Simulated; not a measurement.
# Si on a two-dimensional sheet of AlP of the honeycomb type: a probe moved over the surface at fixed height, part 2 of 2

How does the energy of Si on a two-dimensional sheet of AlP of the honeycomb type (2 atoms of substrate and one adsorbate in a 1 × 1 cell) change over two coordinates at once? A grid of runs gives the map.

DFT PBE+D3(BJ), scalar-relativistic, plane waves, PAW. Earlier steps stand in the parts before.

**7. Point (0/6, 3/6) of the map's two axes**

File input.yaml:

```yaml
crystal:
  lattice:
    - [3.9263056458, 0.0, 0.0]
    - [-1.9631528229, 3.4002804323, 0.0]
    - [0.0, 0.0, 17.4087508995]
  atoms:
    - { symbol: Al, position: [0.3333333333, 0.6666666667, 0.230272173] }
    - { symbol: P, position: [0.6666666667, 0.3333333333, 0.2297695006] }
    - { symbol: Si, position: [0.3333333333, 1.1666666667, 0.408343536], spin: 2.0 }
basis:
  ecutwfc: 420
kpoints:
  mp_grid: { grid: [9, 9, 1] }
hamiltonian:
  xc: pbe
  pseudopotentials: { kind: paw, paw: { folder: soft_1 } }
  dispersion: d3bj
scf:
  occupations: { method: gaussian, width: 0.05 }
output:
  forces: true
  eigenvalues: true
  populations: true
magnetization:
  spin_polarized: true
efield:
  axis: 3
  dipole_correction: true
  ramp_width: 0.04
```

Run with:

```
$ dft run input.yaml --threads 1 --pin off --max-ram 3072MiB --backend cpu --events-out ev --progress --plain --runs-dir out
```

Standard output (excerpt; [...] marks lines left out):

```text
[...]
at 5 of the mixer's solves, the last at iteration 22, it left a direction of its history that read negative out of its fit and stepped the other way along it
SCF converged after 33 iterations
Magnetization: 0.0400 μB (6.0200 up, 5.9800 down)
Absolute magnetization: 0.0458 μB (∫|ρ↑−ρ↓|, with the PAW one-centre terms)
Spin contamination: 0.0003 ħ² per cell (⟨S²⟩ above its minimum at these occupations)
Per-site moments (μB) at R_I (Å): [(0.00022240965975779643, 0.9350840862407888), (0.0010240936225900826, 0.9350840862407888), (0.02133344461450406, 1.3649318015252334)]
Free energy (F): -1926.811957 eV
[...]
E sigma→0 (E₀):  -1926.810775 eV
Entropy (-TS):   -0.002363 eV (-0.788 meV/atom)
Fermi energy:    -1.040407 eV
Dipole field:    D = -0.030108 V/Å  (p = -0.038671 e·Å, saw-weighted, corrected)
Work function:   Φ+ = 4.1084 eV   Φ− = 3.5843 eV
Levels:          The Fermi level and band energies are counted from a zero that moves with the ramp; work functions are not
[...]
--- Forces (eV/Å), atoms counted from 1 ---
  atom   1  Al     0.06270731     0.03620408     0.65819134
  atom   2  P     -0.35315966    -0.20389682     0.23183005
  atom   3  Si     0.29045214     0.16769262    -0.89002132
[...]
--- Band table (eV; the first three rows and the last of 50) ---
  k-point 0 ↑: bands = ["-13.5326", "-8.6142", "-4.8365", "-3.8333", "-3.8196", "-1.4229", "-0.0435", "1.2049", "1.3244", "1.7532", "1.9074"]
[...]
--- Löwdin populations: 3 sites ---
  site symbol       q [e]    m [muB]
     0     Al      2.5138     0.0011
     1      P      5.3742     0.0012
     2     Si      4.0047     0.0369
  spilling = 0.008941 (of n_electrons = 12.000000)
```

Wall time 52 s (1 thread of Arm Neoverse V1, shared host); peak memory 0.46 GiB.

This gives work function 4.11 eV (top face), 3.58 eV (bottom face); dipole along +c -0.039 e·Å per cell.

**8. Point (1/6, 2/6) of the map's two axes**

Edit input.yaml of step 7 so:

```diff
@@ -8,3 +8,3 @@
     - { symbol: P, position: [0.6666666667, 0.3333333333, 0.2297695006] }
-    - { symbol: Si, position: [0.3333333333, 1.1666666667, 0.408343536], spin: 2.0 }
+    - { symbol: Si, position: [0.5, 1.0, 0.408343536], spin: 2.0 }
 basis:
```

Run with:

```
$ dft run input.yaml --threads 1 --pin off --max-ram 3072MiB --backend cpu --events-out ev --progress --plain --runs-dir out
```

Standard output (excerpt; [...] marks lines left out):

```text
[...]
at 10 of the mixer's solves, the last at iteration 26, it left a direction of its history that read negative out of its fit and stepped the other way along it
WARN: the starting moments were not kept: the SCF closed with an absolute magnetisation of 8.9e-6 μB, where they sum to 2 μB in size (1 site). That is at most 0.1 of that sum. Measured as dr2_m measures the in/out step, that magnetisation stands 6.5e-12 eV from none, at or under the [...]
SCF converged after 39 iterations
Magnetization: 0.0000 μB (6.0000 up, 6.0000 down)
Absolute magnetization: 0.0000 μB (∫|ρ↑−ρ↓|, with the PAW one-centre terms)
Spin contamination: 0.0000 ħ² per cell (⟨S²⟩ above its minimum at these occupations)
Per-site moments (μB) at R_I (Å): [(3.7199756951080265e-7, 0.9350840862438685), (-4.6640783361887423e-7, 0.9350840862438685), (1.8236881148040165e-6, 1.3615409901527666)]
Free energy (F): -1926.860329 eV
[...]
E sigma→0 (E₀):  -1926.858919 eV
Entropy (-TS):   -0.002820 eV (-0.940 meV/atom)
Fermi energy:    -1.138802 eV
Dipole field:    D = -0.028968 V/Å  (p = -0.037207 e·Å, saw-weighted, corrected)
Work function:   Φ+ = 4.1891 eV   Φ− = 3.6848 eV
Levels:          The Fermi level and band energies are counted from a zero that moves with the ramp; work functions are not
[...]
--- Forces (eV/Å), atoms counted from 1 ---
  atom   1  Al     0.00000000     0.17840802     0.75748560
  atom   2  P      0.00000000    -0.38480348     0.23118616
  atom   3  Si     0.00000000     0.20639500    -0.98867228
[...]
--- Band table (eV; the first three rows and the last of 50) ---
  k-point 0 ↑: bands = ["-13.4964", "-8.6510", "-4.8231", "-3.7872", "-3.7848", "-1.4673", "0.0089", "1.1755", "1.2839", "1.8172", "1.9876"]
[...]
--- Löwdin populations: 3 sites ---
  site symbol       q [e]    m [muB]
     0     Al      2.5314     0.0000
     1      P      5.3599    -0.0000
     2     Si      4.0022     0.0000
  spilling = 0.008881 (of n_electrons = 12.000000)
```

It took 68 s on 1 thread of Arm Neoverse V1, shared host; peak memory 0.46 GiB.

This gives work function 4.19 eV (top face), 3.68 eV (bottom face); dipole along +c -0.037 e·Å per cell.

**9. The run at (2/6, 1/6) of the map's two axes**

Edit input.yaml of step 8 so:

```diff
@@ -8,3 +8,3 @@
     - { symbol: P, position: [0.6666666667, 0.3333333333, 0.2297695006] }
-    - { symbol: Si, position: [0.5, 1.0, 0.408343536], spin: 2.0 }
+    - { symbol: Si, position: [0.6666666667, 0.8333333333, 0.408343536], spin: 2.0 }
 basis:
```

Run with:

```
$ dft run input.yaml --threads 1 --pin off --max-ram 3072MiB --backend cpu --events-out ev --progress --plain --runs-dir out
```

Standard output (excerpt; [...] marks lines left out):

```text
[...]
SCF converged after 19 iterations
Magnetization: 0.6032 μB (6.3016 up, 5.6984 down)
Absolute magnetization: 0.6108 μB (∫|ρ↑−ρ↓|, with the PAW one-centre terms)
Spin contamination: 0.0162 ħ² per cell (⟨S²⟩ above its minimum at these occupations)
Per-site moments (μB) at R_I (Å): [(0.013249395607780082, 0.9350840862407888), (0.013832635793486855, 0.9350840862407888), (0.3087122701466762, 1.3615409902004023)]
Free energy (F): -1926.697698 eV
[...]
E sigma→0 (E₀):  -1926.696496 eV
Entropy (-TS):   -0.002403 eV (-0.801 meV/atom)
Fermi energy:    -1.418324 eV
Dipole field:    D = -0.022431 V/Å  (p = -0.028810 e·Å, saw-weighted, corrected)
Work function:   Φ+ = 4.4513 eV   Φ− = 4.0608 eV
Levels:          The Fermi level and band energies are counted from a zero that moves with the ramp; work functions are not
[...]
--- Forces (eV/Å), atoms counted from 1 ---
  atom   1  Al     0.10970078     0.06333577     0.62518756
  atom   2  P      0.00182285     0.00105242    -0.01270328
  atom   3  Si    -0.11152374    -0.06438826    -0.61248411
[...]
--- Band table (eV; the first three rows and the last of 50) ---
  k-point 0 ↑: bands = ["-13.4259", "-8.9967", "-4.8458", "-3.7249", "-3.7072", "-1.9058", "0.0907", "1.0061", "1.0411", "1.7528", "1.8387"]
[...]
--- Löwdin populations: 3 sites ---
  site symbol       q [e]    m [muB]
     0     Al      2.5295     0.0697
     1      P      5.3814     0.0186
     2     Si      3.9842     0.5032
  spilling = 0.008738 (of n_electrons = 12.000000)
```

It took 32 s on 1 thread of Arm Neoverse V1, shared host; peak memory 0.46 GiB.

Read from this run: work function 4.45 eV (top face), 4.06 eV (bottom face); dipole along +c -0.029 e·Å per cell.

**10. Grid point (3/6, 2/6) of the map's two axes**

Edit input.yaml of step 9 so:

```diff
@@ -8,3 +8,3 @@
     - { symbol: P, position: [0.6666666667, 0.3333333333, 0.2297695006] }
-    - { symbol: Si, position: [0.6666666667, 0.8333333333, 0.408343536], spin: 2.0 }
+    - { symbol: Si, position: [0.8333333333, 1.0, 0.408343536], spin: 2.0 }
 basis:
```

Run with:

```
$ dft run input.yaml --threads 1 --pin off --max-ram 3072MiB --backend cpu --events-out ev --progress --plain --runs-dir out
```

Standard output (excerpt; [...] marks lines left out):

```text
Warning: RAYON_NUM_THREADS=1 ignored (pool sized by the plan → 1); use --threads N
[...]
[... 5 set-up lines as earlier in the session ...]
[...]
Crystal: 3 atoms, lattice volume = 232.416 Å³
Basis set: ecut = 420 eV, 4583 PW (Γ), exchange–correlation on 54×54×240 points (8 copies of the dense FFT grid, shifted against one another)
Bands: 11, of which v1, the nominal top of the filled ones, is band 6 counted from 1 (5 counted from 0)
[... 1 set-up line as earlier in the session ...]
k-points: 41 of 81 (time reversal used)
[...]
Starting moments: Σ|m| = 2 μB on 1 of 3 sites
[...]
Free energy (F): -1926.645721 eV
[...]
E sigma→0 (E₀):  -1926.644323 eV
Entropy (-TS):   -0.002797 eV (-0.932 meV/atom)
Fermi energy:    -1.341574 eV
Dipole field:    D = -0.023707 V/Å  (p = -0.030450 e·Å, saw-weighted, corrected)
Work function:   Φ+ = 4.3842 eV   Φ− = 3.9715 eV
Levels:          The Fermi level and band energies are counted from a zero that moves with the ramp; work functions are not
[...]
--- Forces (eV/Å), atoms counted from 1 ---
  atom   1  Al     0.03072140     0.04767533     0.54844742
  atom   2  P      0.15632705    -0.11183254     0.04300286
  atom   3  Si    -0.18704808     0.06415718    -0.59145002
[...]
--- Band table (eV; the first three rows and the last of 82) ---
  k-point 0 ↑: bands = ["-13.4428", "-8.9130", "-4.8190", "-3.7430", "-3.7287", "-1.7996", "0.0485", "0.9917", "1.0348", "1.7993", "1.9228"]
[...]
--- Löwdin populations: 3 sites ---
  site symbol       q [e]    m [muB]
     0     Al      2.5180     0.0469
     1      P      5.3901    -0.0000
     2     Si      3.9867     0.4389
  spilling = 0.008772 (of n_electrons = 12.000000)
```

Wall time 55 s (1 thread of Arm Neoverse V1, shared host); peak memory 0.52 GiB.

Read from this run: work function 4.38 eV (top face), 3.97 eV (bottom face); dipole along +c -0.030 e·Å per cell.

**11. Energy over the grid**

10 points were computed, 26 more follow by symmetry. Energies in meV, from the lowest computed point:

```
position of Si3 along the second surface vector, from above Al1 ↓, position of Si3 along the first surface vector, from above Al1 →  0/6  1/6  2/6  3/6  4/6  5/6
                                                                                                                                5/6  268  170   72   72  170  268
                                                                                                                                4/6  245   72    0   72  245  333
                                                                                                                                3/6  218   72   72  218  385  385
                                                                                                                                2/6  245  170  245  385  452  385
                                                                                                                                1/6  268  268  333  385  385  333
                                                                                                                                0/6  273  268  245  218  245  268
```

The work function of the top face (eV) at each point:

| position of Si3 along the second surface vector, from above Al1 ↓, position of Si3 along the first surface vector, from above Al1 → | 0/6 | 1/6 | 2/6 | 3/6 | 4/6 | 5/6 |
| --- | --- | --- | --- | --- | --- | --- |
| 5/6 | 4.52 | 4.19 | 3.99 | 3.99 | 4.19 | 4.52 |
| 4/6 | 4.28 | 3.99 | 3.97 | 3.99 | 4.28 | 4.45 |
| 3/6 | 4.11 | 3.99 | 3.99 | 4.11 | 4.38 | 4.38 |
| 2/6 | 4.28 | 4.19 | 4.28 | 4.38 | 4.38 | 4.38 |
| 1/6 | 4.52 | 4.52 | 4.45 | 4.38 | 4.38 | 4.45 |
| 0/6 | 4.58 | 4.52 | 4.28 | 4.11 | 4.28 | 4.52 |

Energy (meV) at eleven even steps along the easiest path on the interpolated surface, from (2/6, 4/6) of the map's two axes: 0, 20, 74, 147, 211, 259, 272, 272, 207, 70, 0.

**12. Outcome**

This closing draws on all 2 parts.

```
                          quantity                                                                                                           value
                      lowest point                                            the top site over a surface P atom, (2/6, 4/6) of the map's two axes
            highest computed point                                                      (4/6, 2/6) of the map's two axes, 452 meV above the lowest
work function of the top face (eV)  3.97 at (2/6, 4/6) of the map's two axes to 4.58 at (0/6, 0/6) of the map's two axes; 3.97 at the lowest point
               time for all points                                                                                7.2 min on 1 thread, shared host
```

**Reading.** The lowest computed point is at the top site over a surface P atom, (2/6, 4/6) of the map's two axes. No other kind of well shows on this grid. The highest computed point, a sixfold hollow (Al–Al–Al–P–P–P), (4/6, 2/6) of the map's two axes, lies 452 meV above the lowest. On the interpolated surface the easiest way out of the lowest well to its copy in the next cell or period passes a barrier of about 270 meV. The host is rigid and the atom is kept to this plane, so wells and barriers of the map are not those of diffusion.
